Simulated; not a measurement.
# GePt2: structure types compared, part 3 of 3

Aim: relax 2 candidate structures of GePt2 by the same steps and rank them by energy.

DFT PBE, scalar-relativistic, plane waves, PAW.

### Step 4. The relaxation (candidate A)

input.yaml

```yaml
crystal:
  lattice:
    - [0.0, 2.9450201731, 2.9450201731]
    - [2.9450201731, 0.0, 2.9450201731]
    - [2.9450201731, 2.9450201731, 0.0]
  atoms:
    - { symbol: Ge, position: [0.0, 0.0, 0.0] }
    - { symbol: Pt, position: [0.25, 0.25, 0.25] }
    - { symbol: Pt, position: [0.75, 0.75, 0.75] }
basis:
  ecutwfc: 420
kpoints:
  mp_grid: { grid: [12, 12, 12] }
hamiltonian:
  xc: pbe
scf:
  occupations: { method: gaussian, width: 0.1 }
output:
  forces: true
  stress: true
  eigenvalues: true
relax:
  adjacent_minimum: "off"
  f_tol: 0.01
  max_steps: 80
  cell: { stress_tol: 0.05 }
```

What it wrote, shortened:

```text
Warning: RAYON_NUM_THREADS=1 ignored (pool sized by the plan → 1); use --threads N
[...]
Pseudopotentials: kind: paw
Pseudopotential: Ge, paw, valence charge 14, recommended cutoff 420 eV (normal), Ge.paw
Pseudopotential: Pt, paw, valence charge 18, recommended cutoff 420 eV (normal), Pt.paw
Functional definition: PBE
[...]
Crystal: 3 atoms, lattice volume = 51.085 Å³
[...]
  cell:  # Å, volume = 51.0116 Å³
    - [-9.681206862501621e-34, 2.9436064048409656, 2.9436064048409656]
    - [2.9436064048409656, 1.2738430082238965e-34, 2.9436064048409656]
    - [2.9436064048409656, 2.9436064048409656, 7.897826650988162e-34]
  atoms:
    - { symbol: Ge, position: [3.4273375276869363e-35, -4.498824001146002e-36, -2.0478873923197722e-35] }
    - { symbol: Pt, position: [0.25, 0.25, 0.25] }
    - { symbol: Pt, position: [0.75, 0.75, 0.75] }
```

Wall time 19 s (1 thread of an Arm CPU, shared host); peak memory 0.39 GiB.

Step by step:

| step | E - E(step 1) (eV/cell) | largest force component (eV/Å) | pressure (GPa) | volume (Å³) |
| --- | --- | --- | --- | --- |
| 1 | 0.0000 | 0.0000 | -0.26 | 51.09 |
| 2 | -0.0001 | 0.0000 | 0.16 | 50.96 |
| 3 | -0.0001 | 0.0000 | 0.00 | 51.01 |
| 4 | -0.0001 | 0.0000 | 0.00 | 51.01 |

Step 1 is the start. Step 4 repeats the geometry before it on a plane-wave basis chosen anew for that cell, so its energy need not be comparable with the rows above.

Lengths and angles in the start's conventional setting:

|  | before | after | change |
| --- | --- | --- | --- |
| a (Å) | 5.890 | 5.887 | 0.0 % |
| b (Å) | 5.890 | 5.887 | 0.0 % |
| c (Å) | 5.890 | 5.887 | 0.0 % |
| volume (Å³/atom) | 17.03 | 17.00 | -0.1 % |
| shortest distance (Å) | 2.550 | 2.549 | 0.0 % |
| space group (0.01 Å) | Fm-3m | Fm-3m | same |

Forces and stress were held to the start's 48 operations: a distortion of lower symmetry was not tested.

### Step 5. Candidate B: fluorite type (Fm-3m, No. 225)

The structure is cubic, space group Fm-3m (No. 225). Conventional cell: a = 5.690 Å, b = 5.690 Å, c = 5.690 Å, α = 90.00°, β = 90.00°, γ = 90.00°. Ge (site symmetry m-3m) is surrounded by 8 Pt at 2.46 Å. Pt (site symmetry -43m) has 4 Ge at 2.46 Å as nearest neighbours.

```cif
data_structure
_symmetry_space_group_name_H-M 'Fm-3m'
_symmetry_Int_Tables_number 225
_cell_length_a 5.6896
_cell_length_b 5.6896
_cell_length_c 5.6896
_cell_angle_alpha 90.000
_cell_angle_beta 90.000
_cell_angle_gamma 90.000
_cell_volume 184.18
loop_
_atom_site_label
_atom_site_type_symbol
_atom_site_symmetry_multiplicity
_atom_site_Wyckoff_symbol
_atom_site_fract_x
_atom_site_fract_y
_atom_site_fract_z
_atom_site_occupancy
Ge1 Ge 4 a 0.00000 0.00000 0.00000 1
Pt1 Pt 8 c 0.25000 0.75000 0.75000 1
```

### Step 6. Probe: one point at the start (candidate B)

input.yaml

```yaml
crystal:
  lattice:
    - [0.0, 2.8447834906, 2.8447834906]
    - [2.8447834906, 0.0, 2.8447834906]
    - [2.8447834906, 2.8447834906, 0.0]
  atoms:
    - { symbol: Ge, position: [0.0, 0.0, 0.0] }
    - { symbol: Pt, position: [0.25, 0.25, 0.25] }
    - { symbol: Pt, position: [0.75, 0.75, 0.75] }
basis:
  ecutwfc: 420
kpoints:
  mp_grid: { grid: [6, 6, 6] }
hamiltonian:
  xc: pbe
scf:
  occupations: { method: gaussian, width: 0.1 }
  lower_state_search: "off"
output:
  forces: true
  stress: true
  eigenvalues: true
```

What it wrote, shortened:

```text
Warning: RAYON_NUM_THREADS=1 ignored (pool sized by the plan → 1); use --threads N
[...]
[... 4 set-up lines as earlier in the session ...]
[...]
Crystal: 3 atoms, lattice volume = 46.044 Å³
[...]
Fermi energy:    20.656047 eV
[...]
--- Forces (eV/Å), atoms counted from 1 ---
  atom   1  Ge     0.00000000    -0.00000000     0.00000000
  atom   2  Pt     0.00000000     0.00000000     0.00000000
  atom   3  Pt     0.00000000     0.00000000     0.00000000
[...]
--- Stress (GPa, compression-positive) ---
       23.795795      -0.000000       0.000000
        0.000000      23.795795       0.000000
       -0.000000      -0.000000      23.795795
  P = ⅓ Tr σ = 23.7958 GPa (237.958 kbar)
--- Band table (eV; the first three rows and the last of 16) ---
[...]
```

Run time: 1.4 s. Hardware: 1 thread of an Arm CPU, shared host; peak memory 0.3 GiB.

Read-out: pressure 23.8 GPa, largest force 0.00 eV/Å, gap on this mesh none (metal). With stress or forces this large, a rough relaxation on a coarse mesh goes ahead of the careful one.

### Step 7. Rough relaxation on the coarse mesh (candidate B)

Edit input.yaml of step 6 so:

```diff
@@ -22 +22,6 @@
   eigenvalues: true
+relax:
+  adjacent_minimum: "off"
+  f_tol: 0.04
+  max_steps: 70
+  cell: { stress_tol: 0.4 }
```

What it wrote:

```text
Warning: RAYON_NUM_THREADS=1 ignored (pool sized by the plan → 1); use --threads N
[... 9 set-up lines as earlier in the session ...]
Crystal: 3 atoms, lattice volume = 46.044 Å³
Basis set: ecut = 420 eV, 893 PW (Γ), exchange–correlation on 54×54×54 points (8 copies of the dense FFT grid, shifted against one another)
Bands: 30, of which v1, the nominal top of the filled ones, is band 25 counted from 1 (24 counted from 0)
Symmetry: 48 space group operations
Space group: Fm-3m (ITA 225), of the structure as read, at distance tolerance 3.6e-5 Å
k-points: 16 of 216
[... 8 set-up lines as earlier in the session ...]
SCF iter   1: F=—  HF=-29341.775297 eV  |F-HF|=—  |Δ(HF+E_count)|=         —  Δρ=8.32e-3  dr2=2.60e-2  ethr=1.77e-3  ⟨swp⟩=5.8  Hψ=1825  notcnv=0
preconditioner: auto → LDOS  [metal: Δε(μ)=0.110 eV  Ē_g=15.665 eV  σ=0.100 eV  W_gap=0.48  n_scr=14 (ndim 8)  ℏωp=31.9 eV  f_vac=0.018  D(μ)=1.73/eV (n_scr^D=14)  β→1.0]
SCF iter   2: F=—  HF=-29341.772350 eV  |F-HF|=—  |Δ(HF+E_count)|=   2.95e-3  Δρ=4.40e-3  dr2=8.18e-3  ethr=5.21e-5  ⟨swp⟩=2.1  Hψ=867  notcnv=0  defer=5
SCF iter   3: F=—  HF=-29341.770193 eV  |F-HF|=—  |Δ(HF+E_count)|=   2.16e-3  Δρ=6.50e-4  dr2=1.80e-4  ethr=1.64e-5  ⟨swp⟩=2.6  Hψ=821  notcnv=0  defer=5
SCF iter   4: F=—  HF=-29341.770148 eV  |F-HF|=—  |Δ(HF+E_count)|=   4.55e-5  Δρ=1.08e-4  dr2=4.71e-6  ethr=3.60e-7  ⟨swp⟩=2.0  Hψ=734  notcnv=0  defer=5
SCF iter   5: F=—  HF=-29341.770143 eV  |F-HF|=—  |Δ(HF+E_count)|=   5.27e-6  Δρ=3.50e-5  dr2=1.65e-7  ethr=9.41e-9  ⟨swp⟩=2.0  Hψ=732  notcnv=0  defer=5
SCF iter   6: F=-29341.770143 eV  HF=-29341.770143 eV  |F-HF|=2.31e-9  |Δ(HF+E_count)|=   1.71e-7  Δρ=4.06e-6  dr2=3.65e-9  ethr=2.00e-10  ⟨swp⟩=6.6  Hψ=1888  notcnv=0
SCF 1 converged in 6 iterations: F = -29341.770143 eV  dr2 = 3.65e-9
relax step   1: F+E_penalty+E_count = -29341.77014283 eV  Δ(F+E_penalty+E_count) = +0.000e0 eV  max|allowed force component| = 1.234e-17 eV/Å  Δτ_max = 0.0000 Å  P = +23.796 GPa  Ω = 46.044 Å³  (6 SCF iters, dr2 threshold 1.00e-7 eV, accepted)
Crystal: 3 atoms, lattice volume = 53.065 Å³
Basis set: ecut = 420 eV, 1037 PW (Γ), exchange–correlation on 54×54×54 points (8 copies of the dense FFT grid, shifted against one another)
[... 2 set-up lines as earlier in the session ...]
iter 1 solved again at ethr=3.74e-4 eV; its pass at ethr=3.10e-3 eV (dr2=1.87e-1 eV) is discarded
SCF iter   1: F=—  HF=-29342.104952 eV  |F-HF|=—  |Δ(HF+E_count)|=         —  Δρ=1.57e-2  dr2=1.89e-1  ethr=3.74e-4  ⟨swp⟩=1.0  Hψ=2638  notcnv=0
preconditioner: auto → LDOS  [insulator: Δε(μ)=0.113 eV  Ē_g=14.432 eV  σ=0.100 eV  W_gap=0.53  n_scr=14 (ndim 8)  ℏωp=29.7 eV  f_vac=0.031  D(μ)=1.40/eV (n_scr^D=14)  ε∞_Penn≈5.2  β→1.0]
SCF iter   2: F=—  HF=-29342.093298 eV  |F-HF|=—  |Δ(HF+E_count)|=   1.17e-2  Δρ=1.31e-2  dr2=1.18e-1  ethr=3.74e-4  ⟨swp⟩=2.0  Hψ=832  notcnv=0
SCF iter   3: F=—  HF=-29342.061464 eV  |F-HF|=—  |Δ(HF+E_count)|=   3.18e-2  Δρ=1.99e-3  dr2=2.21e-3  ethr=2.37e-4  ⟨swp⟩=2.9  Hψ=982  notcnv=0  defer=12
SCF iter   4: F=—  HF=-29342.060941 eV  |F-HF|=—  |Δ(HF+E_count)|=   5.23e-4  Δρ=2.51e-4  dr2=1.62e-5  ethr=4.41e-6  ⟨swp⟩=2.0  Hψ=735  notcnv=0  defer=12
SCF iter   5: F=—  HF=-29342.060890 eV  |F-HF|=—  |Δ(HF+E_count)|=   5.08e-5  Δρ=7.56e-5  dr2=1.98e-6  ethr=3.23e-8  ⟨swp⟩=2.0  Hψ=757  notcnv=0  defer=12
SCF iter   6: F=-29342.060888 eV  HF=-29342.060888 eV  |F-HF|=6.25e-8  |Δ(HF+E_count)|=   1.63e-6  Δρ=1.21e-5  dr2=5.10e-8  ethr=6.00e-10  ⟨swp⟩=7.9  Hψ=2109  notcnv=0
SCF 2 converged in 6 iterations: F = -29342.060888 eV  dr2 = 5.10e-8
relax step   2: F+E_penalty+E_count = -29342.06088844 eV  Δ(F+E_penalty+E_count) = -2.907e-1 eV  max|allowed force component| = 1.653e-17 eV/Å  Δτ_max = 0.0000 Å  P = -6.306 GPa  Ω = 53.065 Å³  energy of the carried Pulay correction = -3.375e-3 eV  (6 SCF iters, dr2 threshold 3.00e-7 eV, accepted)
Crystal: 3 atoms, lattice volume = 51.423 Å³
Basis set: ecut = 420 eV, 965 PW (Γ), exchange–correlation on 54×54×54 points (8 copies of the dense FFT grid, shifted against one another)
iter 1 solved again at ethr=1.56e-5 eV; its pass at ethr=3.10e-3 eV (dr2=7.79e-3 eV) is discarded
SCF iter   1: F=—  HF=-29342.103417 eV  |F-HF|=—  |Δ(HF+E_count)|=         —  Δρ=3.31e-3  dr2=7.80e-3  ethr=1.56e-5  ⟨swp⟩=1.0  Hψ=2195  notcnv=0
preconditioner: auto → LDOS  [insulator: Δε(μ)=0.117 eV  Ē_g=14.760 eV  σ=0.100 eV  W_gap=0.57  n_scr=14 (ndim 8)  ℏωp=30.2 eV  f_vac=0.025  D(μ)=1.51/eV (n_scr^D=14)  ε∞_Penn≈5.2  β→1.0]
SCF iter   2: F=—  HF=-29342.102661 eV  |F-HF|=—  |Δ(HF+E_count)|=   7.56e-4  Δρ=2.53e-3  dr2=4.00e-3  ethr=1.56e-5  ⟨swp⟩=2.1  Hψ=735  notcnv=0
SCF iter   3: F=—  HF=-29342.101561 eV  |F-HF|=—  |Δ(HF+E_count)|=   1.10e-3  Δρ=3.82e-4  dr2=7.55e-5  ethr=8.00e-6  ⟨swp⟩=2.0  Hψ=745  notcnv=0
SCF iter   4: F=—  HF=-29342.101508 eV  |F-HF|=—  |Δ(HF+E_count)|=   5.27e-5  Δρ=5.02e-5  dr2=7.26e-7  ethr=1.51e-7  ⟨swp⟩=2.0  Hψ=747  notcnv=0
SCF iter   5: F=-29342.101508 eV  HF=-29342.101508 eV  |F-HF|=1.61e-7  |Δ(HF+E_count)|=   1.87e-7  Δρ=1.55e-5  dr2=7.71e-8  ethr=6.00e-10  ⟨swp⟩=5.4  Hψ=1969  notcnv=0
SCF 3 converged in 5 iterations: F = -29342.101508 eV  dr2 = 7.71e-8
relax step   3: F+E_penalty+E_count = -29342.10150783 eV  Δ(F+E_penalty+E_count) = -4.062e-2 eV  max|allowed force component| = 2.930e-17 eV/Å  Δτ_max = 0.0000 Å  P = -1.311 GPa  Ω = 51.423 Å³  energy of the carried Pulay correction = -2.629e-3 eV  (5 SCF iters, dr2 threshold 3.00e-7 eV, accepted)
Crystal: 3 atoms, lattice volume = 51.009 Å³
iter 1 solved again at ethr=7.86e-7 eV; its pass at ethr=3.10e-3 eV (dr2=3.93e-4 eV) is discarded
SCF iter   1: F=—  HF=-29342.103419 eV  |F-HF|=—  |Δ(HF+E_count)|=         —  Δρ=8.47e-4  dr2=5.09e-4  ethr=7.86e-7  ⟨swp⟩=2.0  Hψ=2177  notcnv=0
preconditioner: auto → LDOS  [insulator: Δε(μ)=0.118 eV  Ē_g=14.810 eV  σ=0.100 eV  W_gap=0.57  n_scr=14 (ndim 8)  ℏωp=30.3 eV  f_vac=0.025  D(μ)=1.45/eV (n_scr^D=14)  ε∞_Penn≈5.2  β→1.0]
SCF iter   2: F=—  HF=-29342.103376 eV  |F-HF|=—  |Δ(HF+E_count)|=   4.28e-5  Δρ=6.62e-4  dr2=2.76e-4  ethr=7.86e-7  ⟨swp⟩=2.0  Hψ=752  notcnv=0
SCF iter   3: F=—  HF=-29342.103265 eV  |F-HF|=—  |Δ(HF+E_count)|=   1.11e-4  Δρ=1.01e-4  dr2=5.18e-6  ethr=5.53e-7  ⟨swp⟩=2.0  Hψ=751  notcnv=0
SCF iter   4: F=-29342.103264 eV  HF=-29342.103264 eV  |F-HF|=8.83e-9  |Δ(HF+E_count)|=   1.25e-6  Δρ=1.30e-5  dr2=4.72e-8  ethr=6.00e-10  ⟨swp⟩=3.4  Hψ=2141  notcnv=0
SCF 4 converged in 4 iterations: F = -29342.103264 eV  dr2 = 4.72e-8
relax step   4: F+E_penalty+E_count = -29342.10326390 eV  Δ(F+E_penalty+E_count) = -1.756e-3 eV  max|allowed force component| = 1.002e-17 eV/Å  Δτ_max = 0.0000 Å  P = +0.114 GPa  Ω = 51.009 Å³  energy of the carried Pulay correction = -2.437e-3 eV  (4 SCF iters, dr2 threshold 3.00e-7 eV, accepted)
Basis set: ecut = 420 eV, 965 PW (Γ), exchange–correlation on 60×60×60 points (8 copies of the dense FFT grid, shifted against one another)
Initial wavefunctions: pseudopotential atomic-orbital guess (no wavefunctions were taken with the density)
iter 1 solved again at ethr=1.11e-7 eV; its pass at ethr=3.10e-3 eV (dr2=5.57e-5 eV) is discarded
SCF iter   1: F=—  HF=-29342.096874 eV  |F-HF|=—  |Δ(HF+E_count)|=         —  Δρ=1.49e-3  dr2=3.38e-5  ethr=1.11e-7  ⟨swp⟩=3.6  Hψ=3029  notcnv=0
preconditioner: auto → LDOS  [insulator: Δε(μ)=0.118 eV  Ē_g=14.808 eV  σ=0.100 eV  W_gap=0.57  n_scr=14 (ndim 8)  ℏωp=30.3 eV  f_vac=0.024  D(μ)=1.44/eV (n_scr^D=14)  ε∞_Penn≈5.2  β→1.0]
SCF iter   2: F=—  HF=-29342.105392 eV  |F-HF|=—  |Δ(HF+E_count)|=   8.52e-3  Δρ=1.03e-4  dr2=9.80e-6  ethr=6.77e-8  ⟨swp⟩=2.9  Hψ=712  notcnv=0
SCF iter   3: F=—  HF=-29342.105384 eV  |F-HF|=—  |Δ(HF+E_count)|=   8.07e-6  Δρ=5.73e-5  dr2=1.18e-6  ethr=1.96e-8  ⟨swp⟩=2.0  Hψ=667  notcnv=0
SCF iter   4: F=—  HF=-29342.105388 eV  |F-HF|=—  |Δ(HF+E_count)|=   3.81e-6  Δρ=2.68e-5  dr2=4.13e-7  ethr=2.36e-9  ⟨swp⟩=2.0  Hψ=852  notcnv=0
SCF iter   5: F=—  HF=-29342.105388 eV  |F-HF|=—  |Δ(HF+E_count)|=   1.93e-7  Δρ=6.92e-6  dr2=2.65e-8  ethr=8.26e-10  ⟨swp⟩=2.0  Hψ=631  notcnv=0
SCF iter   6: F=-29342.105388 eV  HF=-29342.105388 eV  |F-HF|=2.33e-10  |Δ(HF+E_count)|=   1.88e-8  Δρ=9.91e-7  dr2=4.91e-10  ethr=3.84e-12  ⟨swp⟩=3.4  Hψ=2008  notcnv=0
SCF 5 converged in 6 iterations: F = -29342.105388 eV  dr2 = 4.91e-10
relax step   5: F+E_penalty+E_count = -29342.10538810 eV  Δ(F+E_penalty+E_count) = -2.124e-3 eV  max|allowed force component| = 1.619e-17 eV/Å  Δτ_max = 0.0000 Å  P = +0.104 GPa  Ω = 51.009 Å³  stress off target by 1.04e-1 GPa  SCF on the basis re-selected at this cell (its energy is not comparable with the rows above)  (6 SCF iters)
basis re-selected at this cell: Δ(F+E_penalty+E_count) = -2.124e-3 eV, ΔP = -0.010 GPa vs the last step (what re-selecting the basis moved, of the pressure what is left beyond the Pulay correction that the steps carried, after the strain that the cell walked since its last selection, with what the two solves' SCF thresholds leave and, on support functions, any second-order correction that the steps lacked; it is no measure of the basis error at this ecutwfc). The dense FFT grid was sized anew with the basis: this SCF ran on 30×30×30 points, the steps before it on 27×27×27, so part of this shift can come from that change (see relax.cell in the input reference). This SCF's stress stands 1.04e-1 GPa from its target on what of the cell is left free (relax.cell.stress_tol is 4.00e-1 GPa) and its largest allowed force component is 1.62e-17 eV/Å (relax.f_tol is 4.00e-2 eV/Å): within both
SCF converged after 6 iterations
Free energy (F): -29342.105388 eV
Harris-Foulkes:  -29342.105388 eV  (|F-HF|=2.33e-10)
Internal energy: -29342.098194 eV  (E = F + TS)
E sigma→0 (E₀):  -29342.101791 eV
Entropy (-TS):   -0.007194 eV (-2.398 meV/atom)
Fermi energy:    17.980993 eV
--- Per-component energies (eV) ---
  E_band       = -493.294449
  E_kinetic    = 1389.203085
  E_local      = -5736.310272  (includes V_loc(G=0)·N_el)
  E_nonlocal   = 820.619459
  E_hartree    = 2299.385855
  E_xc         = -599.510271
  E_vxc        = -670.929005  (∫ρ·V_xc dr)
  E_paw        = -20930.806221  (= ΣΔE_a)
  E_vpaw       = -894.651998  (= ΣTr[D̂ρ^β])
  E_aug_tail   = 0.000678  (compensation charges beyond the density's cutoff)
  E_ewald      = -6584.680508
  E_smearing   = -0.007194  (= −TS)
  E_closure    = 0.000000  (closes the sum)
  Σ components = -29342.105388   (vs F -29342.105388, Δ=0.00e0)
--- Forces (eV/Å), atoms counted from 1 ---
  atom   1  Ge     0.00000000     0.00000000    -0.00000000
  atom   2  Pt     0.00000000     0.00000000    -0.00000000
  atom   3  Pt    -0.00000000    -0.00000000    -0.00000000
  max |Σ_I F_I| component: 1.79e-17 eV/Å
--- Stress (GPa, compression-positive) ---
        0.104099       0.000000       0.000000
        0.000000       0.104099       0.000000
        0.000000      -0.000000       0.104099
  P = ⅓ Tr σ = 0.1041 GPa (1.041 kbar)
--- Band table (eV; the first three rows and the last of 16) ---
  k-point 0: bands = ["-80.8584", "-80.8446", "-35.1570", "-35.1570", "-35.1570", "-35.0501", "-35.0501", "-35.0501", "-7.2698", "-7.2698", "-7.2698", "-7.2429", "-7.2429", "5.6197", "11.5822", "11.5822", "11.5822", "12.4088", "12.4088", "15.9512", "15.9512", "15.9512", "17.2367", "17.2367", "19.3613", "22.4871", "22.4871", "22.4871", "22.6733", "22.6733"]
  k-point 1: bands = ["-80.8575", "-80.8455", "-35.1504", "-35.1500", "-35.1500", "-35.0581", "-35.0574", "-35.0574", "-7.2718", "-7.2702", "-7.2702", "-7.2423", "-7.2423", "5.9482", "11.4874", "11.7592", "11.7592", "12.6287", "12.6287", "15.5962", "15.7187", "15.7187", "16.6194", "16.6194", "19.0531", "20.1066", "21.9415", "21.9415", "23.6559", "23.8094"]
  k-point 2: bands = ["-80.8549", "-80.8480", "-35.1322", "-35.1308", "-35.1308", "-35.0793", "-35.0773", "-35.0773", "-7.2759", "-7.2709", "-7.2709", "-7.2412", "-7.2412", "6.7507", "11.3459", "12.2112", "12.2112", "13.2609", "13.2609", "14.8753", "15.0835", "15.0835", "15.4470", "15.4470", "16.2789", "20.5043", "21.6699", "21.6699", "24.8066", "24.8066"]
  k-point 15: bands = ["-80.8526", "-80.8503", "-35.1801", "-35.1729", "-35.1372", "-35.0722", "-35.0369", "-35.0314", "-7.2787", "-7.2740", "-7.2716", "-7.2414", "-7.2383", "7.7817", "10.7788", "12.0619", "13.0320", "13.1765", "13.8099", "14.6727", "14.7260", "15.0478", "15.1095", "15.7460", "16.1798", "17.8635", "17.8976", "22.9550", "24.3459", "26.3249"]
--- Relaxed structure (4 steps of the walk, 4 accepted, 1 SCFs on fresh bases) ---
  F+E_penalty+E_count = -29342.10538810 eV   max|allowed force component| = 1.619e-17 eV/Å   (the final SCF, on the basis selected at the relaxed cell)
  cell:  # Å, volume = 51.0089 Å³
    - [-5.0953720328955875e-34, 2.9435538791234217, 2.9435538791234217]
    - [2.9435538791234217, -1.2993198683883756e-33, 2.9435538791234217]
    - [2.9435538791234217, 2.9435538791234217, -4.917034011744245e-33]
  atoms:
    - { symbol: Ge, position: [4.456045743897621e-34, -1.8072701531770819e-34, -2.9258814252554822e-34] }
    - { symbol: Pt, position: [0.25, 0.25, 0.25] }
    - { symbol: Pt, position: [0.7500000000000001, 0.7500000000000001, 0.7500000000000001] }
```

It took 7.1 s on 1 thread of an Arm CPU, shared host; peak memory 0.32 GiB.

The steps of the relaxation:

```
step  E - E(step 1) (eV/cell)  largest force component (eV/Å)  pressure (GPa)  volume (Å³)
   1                   0.0000                          0.0000           23.80        46.04
   2                  -0.2907                          0.0000           -6.31        53.07
   3                  -0.3314                          0.0000           -1.31        51.42
   4                  -0.3331                          0.0000            0.11        51.01
   5                  -0.3352                          0.0000            0.10        51.01
```

Step 1 is the start. Step 5 repeats the geometry before it on a plane-wave basis chosen anew for that cell, so its energy need not be comparable with the rows above.

Lengths and angles in the start's conventional setting:

|  | before | after | change |
| --- | --- | --- | --- |
| a (Å) | 5.690 | 5.887 | +3.5 % |
| b (Å) | 5.690 | 5.887 | +3.5 % |
| c (Å) | 5.690 | 5.887 | +3.5 % |
| volume (Å³/atom) | 15.35 | 17.00 | +10.8 % |
| shortest distance (Å) | 2.464 | 2.549 | +3.5 % |
| space group (0.01 Å) | Fm-3m | Fm-3m | same |

Forces and stress were held to the start's 48 operations: a distortion of lower symmetry was not tested.

### Step 8. Full relaxation (candidate B)

input.yaml

```yaml
crystal:
  lattice:
    - [0.0, 2.9435538791, 2.9435538791]
    - [2.9435538791, 0.0, 2.9435538791]
    - [2.9435538791, 2.9435538791, 0.0]
  atoms:
    - { symbol: Ge, position: [0.0, 0.0, 0.0] }
    - { symbol: Pt, position: [0.25, 0.25, 0.25] }
    - { symbol: Pt, position: [0.75, 0.75, 0.75] }
basis:
  ecutwfc: 420
kpoints:
  mp_grid: { grid: [12, 12, 12] }
hamiltonian:
  xc: pbe
scf:
  occupations: { method: gaussian, width: 0.1 }
output:
  forces: true
  stress: true
  eigenvalues: true
relax:
  adjacent_minimum: "off"
  f_tol: 0.01
  max_steps: 80
  cell: { stress_tol: 0.05 }
```

What it wrote, shortened:

```text
Warning: RAYON_NUM_THREADS=1 ignored (pool sized by the plan → 1); use --threads N
[...]
[... 4 set-up lines as earlier in the session ...]
[...]
Crystal: 3 atoms, lattice volume = 51.009 Å³
[...]
  F+E_penalty+E_count = -29342.10372086 eV   max|allowed force component| = 5.397e-18 eV/Å   (the final SCF, on the basis selected at the relaxed cell)
  cell:  # Å, volume = 51.0089 Å³
    - [0.0, 2.9435538791, 2.9435538791]
    - [2.9435538791, 0.0, 2.9435538791]
    - [2.9435538791, 2.9435538791, 0.0]
  atoms:
    - { symbol: Ge, position: [0.0, 0.0, 0.0] }
    - { symbol: Pt, position: [0.25000000000000006, 0.25000000000000006, 0.25000000000000006] }
    - { symbol: Pt, position: [0.7500000000000001, 0.7500000000000001, 0.7500000000000001] }
```

Wall time 11 s (1 thread of an Arm CPU, shared host); peak memory 0.39 GiB.

Relaxation path:

```csv
step,E - E(step 1) (eV/cell),largest force component (eV/Å),pressure (GPa),volume (Å³)
1,0.0000,0.0000,0.01,51.01
2,0.0000,0.0000,0.01,51.01
```

Step 1 is the start. Step 2 repeats the geometry before it on a plane-wave basis chosen anew for that cell, so its energy need not be comparable with the rows above.

Lengths and angles in the start's conventional setting:

|  | before | after | change |
| --- | --- | --- | --- |
| a (Å) | 5.887 | 5.887 | 0.0 % |
| b (Å) | 5.887 | 5.887 | 0.0 % |
| c (Å) | 5.887 | 5.887 | 0.0 % |
| volume (Å³/atom) | 17.00 | 17.00 | 0.0 % |
| shortest distance (Å) | 2.549 | 2.549 | 0.0 % |
| space group (0.01 Å) | Fm-3m | Fm-3m | same |

Forces and stress were held to the start's 48 operations: a distortion of lower symmetry was not tested.

### Step 9. What came out

What follows sums up all 3 parts. Changes of volume or cell count from the first structure of part 1.

Formation energies count from the elements, computed with the same settings in runs not shown here.

| candidate | start | space group at the end | atoms | volume (Å³/atom) | energy above the lowest (meV/atom) | gap on the mesh (eV) | formation energy (eV/atom) |
| --- | --- | --- | --- | --- | --- | --- | --- |
| B | fluorite type (Fm-3m, No. 225) | Fm-3m | 3 | 17.00 | 0.0 | 0.00 | -0.361 |
| A | cadmium chloride type (R-3m, No. 166) | Fm-3m | 3 | 17.00 | 0.0 | 0.00 | -0.361 |

What this shows: B and A end within 0.1 meV/atom of each other in the same space group, most likely the same structure. Other structures, not tried here, may lie lower. Candidate A ended in another space group than at the start: R-3m to Fm-3m. With -0.36 eV/atom the lowest lies under the elements, which doesn't yet make it stable against other compounds of them. Spin-orbit coupling is left out for Pt.
